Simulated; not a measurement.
This script drives the program's Python interface.

Input file `input.yaml`:
```yaml
crystal:
  periodic: [false, false, false]
  atoms:
    - { symbol: C, position_ang: [-1.6804, 0.4064, -0.4315] }
    - { symbol: "N", position_ang: [-0.6129, -0.1391, 0.2734] }
    - { symbol: C, position_ang: [0.2933, -0.7768, -0.6973] }
    - { symbol: C, position_ang: [1.6125, -0.6973, 0.2975] }
    - { symbol: Si, position_ang: [0.6079, 0.6954, 1.1004] }
    - { symbol: H, position_ang: [-1.4159, 1.2038, -1.1947] }
    - { symbol: H, position_ang: [-2.3842, 0.9532, 0.258] }
    - { symbol: H, position_ang: [-2.2696, -0.3104, -0.959] }
    - { symbol: H, position_ang: [0.5001, -0.2085, -1.5794] }
    - { symbol: H, position_ang: [0.048, -1.7999, -0.9431] }
    - { symbol: H, position_ang: [1.642, -1.5864, 0.9645] }
    - { symbol: H, position_ang: [2.5165, -0.4567, -0.1452] }
    - { symbol: H, position_ang: [0.7586, 2.0623, 0.4868] }
    - { symbol: H, position_ang: [0.3711, 0.6248, 2.5985] }
basis:
  gaussian: { orbitals: def2-SVP }
hamiltonian:
  xc: { name: wB97M-V }
```

Script `c3h9nsi_deck.py`:
```python
import logging
import sys

import dft as az

logging.basicConfig(stream=sys.stdout, format="%(name)s: %(message)s")
log = logging.getLogger("dft_job")
log.setLevel(logging.INFO)

session = az.Session.from_deck("input.yaml")
summary = session.plan(threads=1).execute().report

log.info(f"E = {summary['free_energy_ev']:.6f} eV = {summary['free_energy_ev'] / 27.211386246:.7f} Ha")
print("converged:", summary["converged"], " doubts:", summary["published_state_doubts"] or "none")
symbols = ["C", "N", "C", "C", "Si", "H", "H", "H", "H", "H", "H", "H", "H", "H"]
state = summary["mean_field"]["state"]
log.info(f"mean field: {state['energy']['hartree']:.7f} Ha, <S^2> = {abs(state['spin_squared']):.4f}, stability: {state.get('stability', {}).get('kind')}")
```

It is started by `python c3h9nsi_deck.py`. How long does it take on 1 thread of Arm Neoverse V1 (shared host), and how much memory does it need?

It took about 20 s, with a peak of 0.36 GiB, for 1 run of the engine.

```console
$ python c3h9nsi_deck.py
dft_job: E = -12615.159752 eV = -463.5985700 Ha
converged: True  doubts: none
dft_job: mean field: -463.5985700 Ha, <S^2> = 0.0000, stability: minimum
```

Total energies depend on the basis set; only differences at equal settings carry meaning. The geometry is a force-field or estimated start, not a minimum of this method, and the basis set is short of its limit.
